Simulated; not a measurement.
# MoWO4: random occupations of a lattice

Aim: for MoWO4, see how the arrangement of the elements on one lattice changes energy, volume and gap.

Method: DFT PBEsol, scalar-relativistic, plane waves, PAW.

## Step 1: Starting point

The cell holds 18 atoms (Mo3O12W3): a = 5.699 Å, b = 5.699 Å, c = 7.437 Å, α = 71.87°, β = 71.87°, γ = 72.72°.

The sites of an ideal rutile lattice, at a guessed lattice constant, take 3 Mo, 3 W; 12 O (sublattices apart by semicolons), with a shake of 0.02 Å. Warren-Cowley parameters of the first shell (negative: unlike neighbours preferred): Mo-W -0.33. In a cell this small the draw can fall short of the order aimed at.

Its coordinates follow in the input file.

## Step 2: Relaxation without symmetry, coarse mesh

A cheap relaxation: coarse mesh, no symmetry, loose thresholds.

File input.yaml:

```yaml
crystal:
  lattice:
    - [0.0, -4.77811268, 3.10577324]
    - [-4.77811268, 0.0, 3.10577324]
    - [-4.77811268, -4.77811268, -3.10577324]
  atoms:
    - { symbol: O, position: [0.2286617022, 0.2330160578, 0.4640270079] }
    - { symbol: O, position: [0.567926041, 0.5636566051, 0.1269569932] }
    - { symbol: O, position: [0.895633578, 0.8991128745, 0.7977466998] }
    - { symbol: O, position: [0.104216846, 0.0999287759, 0.2031675529] }
    - { symbol: O, position: [0.4391860518, 0.4319009104, 0.8739379011] }
    - { symbol: O, position: [0.7679132867, 0.7681584305, 0.5382114189] }
    - { symbol: O, position: [0.6437104898, 0.0251107482, 0.1659308193] }
    - { symbol: O, position: [0.9794091711, 0.3686098533, 0.8358245353] }
    - { symbol: O, position: [0.3046852519, 0.6957435335, 0.4960090561] }
    - { symbol: O, position: [0.0279008108, 0.6343394642, 0.1658684145] }
    - { symbol: O, position: [0.3630126278, 0.9686500976, 0.830069528] }
    - { symbol: O, position: [0.7019222961, 0.3067620898, 0.5020687838] }
    - { symbol: Mo, position: [0.331603113, 0.3324904475, 0.6629219247] }
    - { symbol: Mo, position: [0.6610163058, 0.6632452202, 0.3372753532] }
    - { symbol: Mo, position: [0.6728101248, 0.6642893949, 0.8327816509] }
    - { symbol: W, position: [0.9955105712, 0.0108536974, 0.0004228197] }
    - { symbol: W, position: [0.3277606505, 0.3381323637, 0.1658617985] }
    - { symbol: W, position: [0.9948808128, 0.9974407293, 0.4996151793] }
  symmetry: { detect: false }
basis:
  ecutwfc: 420
kpoints:
  mp_grid: { grid: [3, 3, 2], shift: [0.0, 0.0, 0.5] }
hamiltonian:
  xc: pbesol
scf:
  occupations: { method: gaussian, width: 0.1 }
  lower_state_search: "off"
output:
  forces: true
  stress: true
  eigenvalues: true
relax:
  adjacent_minimum: "off"
  f_tol: 0.04
  max_steps: 50
  cell: { stress_tol: 0.3 }
```

Launch:

```console
dft run input.yaml --threads 4 --pin off --max-ram 9216MiB --backend cpu --events-out ev --progress --plain --runs-dir out
```

What it wrote, shortened:

```text
Warning: RAYON_NUM_THREADS=4 ignored (pool sized by the plan → 4); use --threads N
[...]
Pseudopotentials: kind: paw
Pseudopotential: O, paw, valence charge 6, recommended cutoff 420 eV (normal), O.paw
Pseudopotential: Mo, paw, valence charge 14, recommended cutoff 420 eV (normal), Mo.paw
Pseudopotential: W, paw, valence charge 14, recommended cutoff 420 eV (normal), W.paw
Functional definition: PBEsol
[...]
Crystal: 18 atoms, lattice volume = 212.718 Å³
Basis set: ecut = 420 eV, 4169 PW (Γ), exchange–correlation on 80×80×100 points (8 copies of the dense FFT grid, shifted against one another)
Bands: 96, of which v1, the nominal top of the filled ones, is band 78 counted from 1 (77 counted from 0)
[...]
relax step   5: F+E_penalty+E_count = -52197.18704582 eV  Δ(F+E_penalty+E_count) = -1.044e-1 eV  max|allowed force component| = 2.110e-1 eV/Å  Δτ_max = 0.0278 Å  P = -0.374 GPa  Ω = 196.291 Å³  energy of the carried Pulay correction = +7.695e-2 eV  (6 SCF iters, dr2 threshold 1.80e-6 eV, accepted)
[...]
relax step   6: F+E_penalty+E_count = -52197.20105788 eV  Δ(F+E_penalty+E_count) = -1.401e-2 eV  max|allowed force component| = 1.559e-1 eV/Å  Δτ_max = 0.0239 Å  P = +0.018 GPa  Ω = 195.810 Å³  energy of the carried Pulay correction = +7.930e-2 eV  (6 SCF iters, dr2 threshold 1.80e-6 eV, accepted)
[...]
SCF iter   6: F=-52197.202467 eV  HF=-52197.202467 eV  |F-HF|=5.77e-8  |Δ(HF+E_count)|=   2.95e-7  Δρ=6.40e-6  dr2=7.81e-8  ethr=9.73e-10  ⟨swp⟩=9.3  Hψ=3833  notcnv=0
[...]
```

## Step 3: The output, continued: elements placed on the rutile lattice with unlike neighbours

Output, continued:

```text
relax step   7: F+E_penalty+E_count = -52197.20246683 eV  Δ(F+E_penalty+E_count) = -1.409e-3 eV  max|allowed force component| = 3.119e-2 eV/Å  Δτ_max = 0.0105 Å  P = +0.016 GPa  Ω = 195.814 Å³  energy of the carried Pulay correction = +7.928e-2 eV  (6 SCF iters, dr2 threshold 1.52e-6 eV, accepted)
Initial wavefunctions: pseudopotential atomic-orbital guess (no wavefunctions were taken with the density)
iter 1 solved again at ethr=6.62e-8 eV; its pass at ethr=3.10e-3 eV (dr2=1.03e-4 eV) is discarded
SCF iter   1: F=—  HF=-52197.203876 eV  |F-HF|=—  |Δ(HF+E_count)|=         —  Δρ=5.97e-4  dr2=7.42e-5  ethr=6.62e-8  ⟨swp⟩=3.9  Hψ=5757  notcnv=0
preconditioner: auto → LDOS  [metal: Δε(μ)=0.093 eV  Ē_g=10.857 eV  σ=0.100 eV  W_gap=0.44  n_scr=56 (ndim 8)  ℏωp=27.6 eV  f_vac=0.046  D(μ)=6.84/eV (n_scr^D=50)  β→1.0]
SCF iter   2: F=—  HF=-52197.204318 eV  |F-HF|=—  |Δ(HF+E_count)|=   4.43e-4  Δρ=5.41e-5  dr2=2.24e-6  ethr=4.75e-8  ⟨swp⟩=2.0  Hψ=1312  notcnv=0
SCF iter   3: F=—  HF=-52197.204420 eV  |F-HF|=—  |Δ(HF+E_count)|=   1.01e-4  Δρ=2.37e-5  dr2=9.15e-7  ethr=1.44e-9  ⟨swp⟩=2.0  Hψ=1358  notcnv=0
SCF iter   4: F=—  HF=-52197.204420 eV  |F-HF|=—  |Δ(HF+E_count)|=   2.07e-7  Δρ=2.83e-6  dr2=1.10e-8  ethr=5.87e-10  ⟨swp⟩=2.0  Hψ=1292  notcnv=0
SCF iter   5: F=-52197.204420 eV  HF=-52197.204420 eV  |F-HF|=5.09e-10  |Δ(HF+E_count)|=   1.38e-9  Δρ=7.22e-7  dr2=7.21e-10  ethr=4.15e-12  ⟨swp⟩=5.8  Hψ=3049  notcnv=0
SCF 8 converged in 5 iterations: F = -52197.204420 eV  dr2 = 7.21e-10
relax step   8: F+E_penalty+E_count = -52197.20441971 eV  Δ(F+E_penalty+E_count) = -1.953e-3 eV  max|allowed force component| = 3.091e-2 eV/Å  Δτ_max = 0.0000 Å  P = -0.055 GPa  Ω = 195.814 Å³  stress off target by 5.84e-1 GPa  SCF on the basis re-selected at this cell (its energy is not comparable with the rows above)  (5 SCF iters)
basis re-selected at this cell: Δ(F+E_penalty+E_count) = -1.953e-3 eV, ΔP = -0.071 GPa vs the last step (what re-selecting the basis moved, of the pressure what is left beyond the Pulay correction that the steps carried, after the strain that the cell walked since its last selection, with what the two solves' SCF thresholds leave and, on support functions, any second-order correction that the steps lacked; it is no measure of the basis error at this ecutwfc). This SCF's stress stands 5.84e-1 GPa from its target on what of the cell is left free (relax.cell.stress_tol is 3.00e-1 GPa) and its largest allowed force component is 3.09e-2 eV/Å (relax.f_tol is 4.00e-2 eV/Å): not within both, so this SCF does not close the relaxation
Crystal: 18 atoms, lattice volume = 195.729 Å³
Basis set: ecut = 420 eV, 3845 PW (Γ), exchange–correlation on 80×80×100 points (8 copies of the dense FFT grid, shifted against one another)
iter 1 solved again at ethr=4.62e-7 eV; its pass at ethr=3.10e-3 eV (dr2=7.21e-4 eV) is discarded
SCF iter   1: F=—  HF=-52197.205927 eV  |F-HF|=—  |Δ(HF+E_count)|=         —  Δρ=5.64e-4  dr2=8.31e-4  ethr=4.62e-7  ⟨swp⟩=3.0  Hψ=3702  notcnv=0
preconditioner: auto → LDOS  [metal: Δε(μ)=0.093 eV  Ē_g=10.857 eV  σ=0.100 eV  W_gap=0.43  n_scr=56 (ndim 8)  ℏωp=27.6 eV  f_vac=0.047  D(μ)=6.76/eV (n_scr^D=50)  β→1.0]
SCF iter   2: F=—  HF=-52197.205840 eV  |F-HF|=—  |Δ(HF+E_count)|=   8.72e-5  Δρ=2.92e-4  dr2=2.03e-4  ethr=4.62e-7  ⟨swp⟩=2.0  Hψ=1478  notcnv=0
SCF iter   3: F=—  HF=-52197.205795 eV  |F-HF|=—  |Δ(HF+E_count)|=   4.45e-5  Δρ=8.46e-5  dr2=1.94e-5  ethr=1.30e-7  ⟨swp⟩=2.0  Hψ=1418  notcnv=0
SCF iter   4: F=—  HF=-52197.205793 eV  |F-HF|=—  |Δ(HF+E_count)|=   2.86e-6  Δρ=2.99e-5  dr2=2.53e-6  ethr=1.24e-8  ⟨swp⟩=2.0  Hψ=1231  notcnv=0
SCF iter   5: F=-52197.205792 eV  HF=-52197.205792 eV  |F-HF|=2.45e-7  |Δ(HF+E_count)|=   3.18e-7  Δρ=9.96e-6  dr2=2.89e-7  ethr=5.46e-10  ⟨swp⟩=8.2  Hψ=3668  notcnv=0
SCF 9 converged in 5 iterations: F = -52197.205792 eV  dr2 = 2.89e-7
relax step   9: F+E_penalty+E_count = -52197.20579207 eV  Δ(F+E_penalty+E_count) = -1.372e-3 eV  max|allowed force component| = 6.636e-3 eV/Å  Δτ_max = 0.0024 Å  P = +0.007 GPa  Ω = 195.729 Å³  energy of the carried Pulay correction = +4.455e-4 eV  (5 SCF iters, dr2 threshold 8.52e-7 eV, accepted)
iter 1 solved again at ethr=1.96e-8 eV; its pass at ethr=3.10e-3 eV (dr2=3.05e-5 eV) is discarded
SCF iter   1: F=—  HF=-52197.205437 eV  |F-HF|=—  |Δ(HF+E_count)|=         —  Δρ=1.77e-5  dr2=3.20e-7  ethr=1.96e-8  ⟨swp⟩=4.0  Hψ=6174  notcnv=0
preconditioner: auto → LDOS  [metal: Δε(μ)=0.093 eV  Ē_g=10.857 eV  σ=0.100 eV  W_gap=0.43  n_scr=56 (ndim 8)  ℏωp=27.6 eV  f_vac=0.047  D(μ)=6.78/eV (n_scr^D=50)  β→1.0]
SCF iter   2: F=—  HF=-52197.205547 eV  |F-HF|=—  |Δ(HF+E_count)|=   1.10e-4  Δρ=5.68e-6  dr2=8.17e-8  ethr=2.05e-10  ⟨swp⟩=2.0  Hψ=1514  notcnv=0
SCF iter   3: F=—  HF=-52197.205547 eV  |F-HF|=—  |Δ(HF+E_count)|=   7.58e-9  Δρ=3.62e-6  dr2=3.60e-8  ethr=5.24e-11  ⟨swp⟩=2.0  Hψ=1388  notcnv=0
SCF iter   4: F=-52197.205547 eV  HF=-52197.205547 eV  |F-HF|=2.33e-10  |Δ(HF+E_count)|=   7.65e-9  Δρ=1.01e-6  dr2=1.85e-9  ethr=4.15e-12  ⟨swp⟩=4.9  Hψ=3597  notcnv=0
SCF 10 converged in 4 iterations: F = -52197.205547 eV  dr2 = 1.85e-9
relax step  10: F+E_penalty+E_count = -52197.20554718 eV  Δ(F+E_penalty+E_count) = +2.449e-4 eV  max|allowed force component| = 6.770e-3 eV/Å  Δτ_max = 0.0000 Å  P = +0.004 GPa  Ω = 195.729 Å³  stress off target by 1.29e-2 GPa  SCF on the basis re-selected at this cell (its energy is not comparable with the rows above)  (4 SCF iters)
basis re-selected at this cell: Δ(F+E_penalty+E_count) = +2.449e-4 eV, ΔP = -0.003 GPa vs the last step (what re-selecting the basis moved, of the pressure what is left beyond the Pulay correction that the steps carried, after the strain that the cell walked since its last selection, with what the two solves' SCF thresholds leave and, on support functions, any second-order correction that the steps lacked; it is no measure of the basis error at this ecutwfc). This SCF's stress stands 1.29e-2 GPa from its target on what of the cell is left free (relax.cell.stress_tol is 3.00e-1 GPa) and its largest allowed force component is 6.77e-3 eV/Å (relax.f_tol is 4.00e-2 eV/Å): within both
SCF converged after 4 iterations
Free energy (F): -52197.205547 eV
Harris-Foulkes:  -52197.205547 eV  (|F-HF|=2.33e-10)
Internal energy: -52197.171662 eV  (E = F + TS)
E sigma→0 (E₀):  -52197.188605 eV
Entropy (-TS):   -0.033885 eV (-1.882 meV/atom)
Fermi energy:    13.846682 eV
--- Per-component energies (eV) ---
  E_band       = -925.760213
  E_kinetic    = 4772.483897
  E_local      = -9853.616034  (includes V_loc(G=0)·N_el)
  E_nonlocal   = 1017.654789
  E_hartree    = 3447.364248
  E_xc         = -2210.285602
  E_vxc        = -2514.469818  (∫ρ·V_xc dr)
  E_paw        = -36566.377038  (= ΣΔE_a)
  E_vpaw       = -1242.570988  (= ΣTr[D̂ρ^β])
  E_aug_tail   = 0.029586  (compensation charges beyond the density's cutoff)
  E_ewald      = -12806.142238
  E_core_change = 1.716729  (= ΣΔE_core)
  E_smearing   = -0.033885  (= −TS)
  E_closure    = -0.000000  (closes the sum)
  Σ components = -52197.205547   (vs F -52197.205547, Δ=0.00e0)
--- Forces (eV/Å), atoms counted from 1 ---
  atom   1  O      0.00205712     0.00273817     0.00107833
  atom   2  O      0.00336950     0.00382414     0.00346149
  atom   3  O     -0.00090912    -0.00051800    -0.00310095
  atom   4  O     -0.00659175    -0.00594770     0.00041922
  atom   5  O      0.00301418     0.00263771    -0.00028145
  atom   6  O      0.00252811     0.00254503    -0.00196133
  atom   7  O      0.00163286     0.00338310     0.00074341
  atom   8  O     -0.00574151     0.00131237    -0.00155174
  atom   9  O      0.00194871    -0.00282814     0.00063663
  atom  10  O      0.00294892     0.00271182     0.00044285
  atom  11  O      0.00197254    -0.00595367    -0.00155994
  atom  12  O     -0.00332378     0.00237045     0.00089956
  atom  13  Mo     0.00280926     0.00147145    -0.00012874
  atom  14  Mo    -0.00318507    -0.00553008     0.00677017
  atom  15  Mo    -0.00125924    -0.00060083     0.00022705
  atom  16  W      0.00167068    -0.00030763    -0.00314720
  atom  17  W     -0.00440046    -0.00316698    -0.00107435
  atom  18  W      0.00145935     0.00185949    -0.00186164
  max |Σ_I F_I| component: 1.13e-5 eV/Å
--- Stress (GPa, compression-positive) ---
        0.008170      -0.005042      -0.003815
       -0.005042       0.007514      -0.003794
       -0.003815      -0.003794      -0.002408
  P = ⅓ Tr σ = 0.0044 GPa (0.044 kbar)
--- Band table (eV; the first three rows and the last of 9) ---
  k-point 0: bands = ["-61.5125", "-61.4785", "-61.4674", "-48.1433", "-48.0903", "-48.0623", "-26.1263", "-25.9642", "-25.9115", "-25.9110", "-25.8532", "-25.7699", "-25.7019", "-25.6825", "-25.6390", "-22.6293", "-22.4522", "-22.3988", "-22.3827", "-22.3084", "-22.2799", "-22.2379", "-22.1814", "-21.9740", "-6.8715", "-6.0816", "-6.0226", "-5.8426", "-5.7208", "-5.5760", "-5.4128", "-5.3279", "-5.2986", "-5.2264", "-5.1059", "-5.0540", "4.9809", "5.0995", "5.7249", "5.8358", "5.8410", "5.9614", "6.1460", "6.3105", "6.4338", "6.6462", "6.7266", "7.0889", "7.2543", "7.3967", "7.4448", "7.4670", "7.6200", "7.7418", "8.0990", "8.3275", "8.8419", "8.9097", "8.9598", "9.0355", "9.2745", "9.3720", "9.5200", "9.6778", "9.9100", "9.9743", "10.1101", "10.3191", "10.3954", "10.4318", "10.7004", "11.1662", "11.6282", "11.9696", "13.4577", "13.5805", "13.6322", "13.7396", "13.7436", "13.8555", "14.6268", "14.8028", "14.8934", "14.9599", "15.0260", "15.2257", "16.1342", "16.7807", "17.0344", "17.2519", "17.2741", "17.5203", "18.5587", "18.5674", "18.7710", "18.7761"]
  k-point 1: bands = ["-61.5125", "-61.4785", "-61.4675", "-48.1431", "-48.0903", "-48.0625", "-26.1076", "-25.9638", "-25.9123", "-25.9107", "-25.8457", "-25.7705", "-25.7074", "-25.6821", "-25.6615", "-22.6549", "-22.4530", "-22.3868", "-22.3818", "-22.3179", "-22.2746", "-22.2374", "-22.1861", "-21.9498", "-6.6751", "-6.0424", "-5.9720", "-5.9178", "-5.8514", "-5.6694", "-5.5282", "-5.4427", "-5.2920", "-5.1598", "-5.0563", "-4.9615", "5.2031", "5.4949", "5.5564", "5.6098", "5.7451", "5.9832", "6.1627", "6.2795", "6.3134", "6.4514", "6.6546", "7.2328", "7.4409", "7.5561", "7.6659", "7.8119", "7.9336", "8.0462", "8.3411", "8.3960", "8.5500", "8.7343", "8.7963", "8.8477", "8.8705", "8.9871", "9.2192", "9.3126", "9.8227", "9.9733", "10.0432", "10.1567", "10.3955", "10.4117", "10.5101", "10.8906", "11.8737", "12.0073", "12.9385", "13.4500", "13.5806", "13.8631", "14.4546", "14.7730", "14.9943", "15.1524", "15.2797", "15.4088", "15.5896", "15.6866", "15.8314", "16.0828", "16.3547", "16.6219", "17.4660", "17.5494", "17.6780", "18.0265", "18.5985", "18.6929"]
  k-point 2: bands = ["-61.5124", "-61.4785", "-61.4674", "-48.1433", "-48.0903", "-48.0622", "-26.1440", "-25.9633", "-25.9135", "-25.9109", "-25.8498", "-25.7691", "-25.7069", "-25.6832", "-25.6167", "-22.6029", "-22.4541", "-22.3879", "-22.3812", "-22.3199", "-22.2842", "-22.2376", "-22.1842", "-21.9986", "-6.4620", "-6.1456", "-6.0429", "-5.9572", "-5.9146", "-5.7029", "-5.5342", "-5.4394", "-5.3454", "-5.2811", "-4.9162", "-4.8084", "5.3738", "5.5289", "5.5764", "5.6470", "5.7999", "5.8659", "6.0085", "6.0806", "6.4028", "6.7272", "6.9124", "6.9978", "7.1053", "7.3381", "7.4933", "7.5595", "7.7440", "8.1865", "8.5555", "8.6873", "8.8268", "8.8813", "8.9371", "9.0952", "9.1241", "9.2759", "9.3071", "9.3583", "9.3881", "9.5304", "9.9562", "10.1181", "10.2068", "10.3041", "10.4207", "10.9127", "12.6001", "12.6618", "12.8662", "12.9554", "13.0257", "13.3130", "13.6287", "14.7445", "14.8147", "14.9217", "14.9682", "15.1659", "15.3893", "15.7168", "15.9373", "16.6785", "17.4850", "17.5355", "17.6063", "17.7969", "17.9210", "18.1003", "18.3262", "18.6440"]
  k-point 8: bands = ["-61.5125", "-61.4785", "-61.4675", "-48.1432", "-48.0903", "-48.0623", "-26.1265", "-25.9640", "-25.9129", "-25.9116", "-25.8477", "-25.7696", "-25.7069", "-25.6823", "-25.6384", "-22.6300", "-22.4535", "-22.3885", "-22.3821", "-22.3178", "-22.2791", "-22.2373", "-22.1850", "-21.9733", "-6.4813", "-6.1516", "-5.9996", "-5.9287", "-5.8376", "-5.7728", "-5.4476", "-5.4109", "-5.2865", "-5.2523", "-5.1429", "-4.8708", "5.0452", "5.5162", "5.6615", "5.7504", "5.7830", "5.8950", "5.9469", "6.3803", "6.8414", "7.0082", "7.0587", "7.0911", "7.2988", "7.4207", "7.6383", "7.7367", "7.8151", "7.9007", "8.1347", "8.3439", "8.5438", "8.6548", "8.7919", "8.8682", "9.0753", "9.0939", "9.3587", "9.4060", "9.5035", "9.6861", "9.8982", "10.0196", "10.0453", "10.1695", "10.2353", "10.5326", "11.8918", "12.2548", "13.2165", "13.4480", "13.6757", "13.7623", "14.4304", "14.7613", "14.7960", "14.9875", "15.3386", "15.4742", "15.6550", "15.6789", "15.9693", "16.2214", "16.8310", "17.0319", "17.3806", "17.5738", "17.7034", "18.2816", "18.4266", "18.6888"]
--- Relaxed structure (8 steps of the walk, 8 accepted, 2 SCFs on fresh bases) ---
  F+E_penalty+E_count = -52197.20554718 eV   max|allowed force component| = 6.770e-3 eV/Å   (the final SCF, on the basis selected at the relaxed cell)
  cell:  # Å, volume = 195.7295 Å³
    - [-0.0029945095320350803, -4.924104925959755, 2.6919596918402324]
    - [-4.9241850163317205, -0.002996115612062084, 2.6919572209478817]
    - [-4.925805051649841, -4.925721749117821, -2.6898401743404547]
  atoms:
    - { symbol: O, position: [0.23976080633156313, 0.2393555133968829, 0.4748175053116213] }
    - { symbol: O, position: [0.5706115276815928, 0.5702150859473218, 0.14837398989639655] }
    - { symbol: O, position: [0.908732962632403, 0.9083410232935266, 0.8115073338525638] }
    - { symbol: O, position: [0.0944113906584777, 0.09406956655757612, 0.18897008374139262] }
    - { symbol: O, position: [0.426543709751722, 0.4262389103118594, 0.8553692150384288] }
    - { symbol: O, position: [0.7622502908536068, 0.7619309138404021, 0.5206554015286162] }
    - { symbol: O, position: [0.6169806925684886, 0.05425823901464008, 0.16414525796304902] }
    - { symbol: O, position: [0.9489402524027934, 0.3805306535937496, 0.8354286875171859] }
    - { symbol: O, position: [0.27904947331031216, 0.7218221556128505, 0.5000558456912635] }
    - { symbol: O, position: [0.05463177469804656, 0.6166386832965287, 0.1641701659767161] }
    - { symbol: O, position: [0.3808844534681719, 0.948615373707272, 0.835453679628654] }
    - { symbol: O, position: [0.7221804084616679, 0.2787044116851993, 0.5000817270357459] }
    - { symbol: Mo, position: [0.33522045103996967, 0.33488525352955195, 0.6657489171069498] }
    - { symbol: Mo, position: [0.6647934923214283, 0.6644540218484026, 0.3361169769689689] }
    - { symbol: Mo, position: [0.6656701333054711, 0.6653269994065676, 0.8346360062541698] }
    - { symbol: W, position: [1.0014840669585274, 0.0011441739110866767, -0.0020068122858767357] }
    - { symbol: W, position: [0.3378152178688837, 0.3374589864165254, 0.162703151669311] }
    - { symbol: W, position: [0.997798626986875, 0.9974513284300566, 0.5024703042048435] }
```

It took 32 s on 4 threads of Intel Xeon 6975P-C (Granite Rapids), shared host; peak memory 0.77 GiB.

The steps of the relaxation:

| step | energy from step 1 (eV/cell) | largest force component (eV/Å) | pressure (GPa) | volume (Å³) |
| --- | --- | --- | --- | --- |
| 1 | 0.0000 | 1.5131 | -14.35 | 212.72 |
| 2 | -2.3003 | 1.0760 | -3.57 | 202.02 |
| 3 | -3.9543 | 0.3392 | -0.56 | 197.58 |
| 4 | -4.2237 | 0.5659 | 1.41 | 194.58 |
| 5 | -4.3281 | 0.2110 | -0.37 | 196.29 |
| 6 | -4.3421 | 0.1559 | 0.02 | 195.81 |
| 7 | -4.3435 | 0.0312 | 0.02 | 195.81 |
| 8 | -4.3455 | 0.0309 | -0.06 | 195.81 |
| 9 | -4.3468 | 0.0066 | 0.01 | 195.73 |
| 10 | -4.3466 | 0.0068 | 0.00 | 195.73 |

Step 1 is the start. Steps 8, 10 repeat the geometry before on a plane-wave basis chosen anew for that cell, so the energy can jump there without any move; the table keeps such jumps.

| input's cell | before | after | change |
| --- | --- | --- | --- |
| a (Å) | 5.699 | 5.612 | -1.5 % |
| b (Å) | 5.699 | 5.612 | -1.5 % |
| c (Å) | 7.437 | 7.467 | +0.4 % |
| α (°) | 71.87 | 66.02 | -5.85° |
| β (°) | 71.87 | 66.02 | -5.85° |
| γ (°) | 72.72 | 76.64 | +3.92° |
| volume (Å³/atom) | 11.82 | 10.87 | -8.0 % |

The largest move, 0.19 Å, apart from the change of the cell, is shared by several atoms, O7 among them.

[end of part 1 of 4]
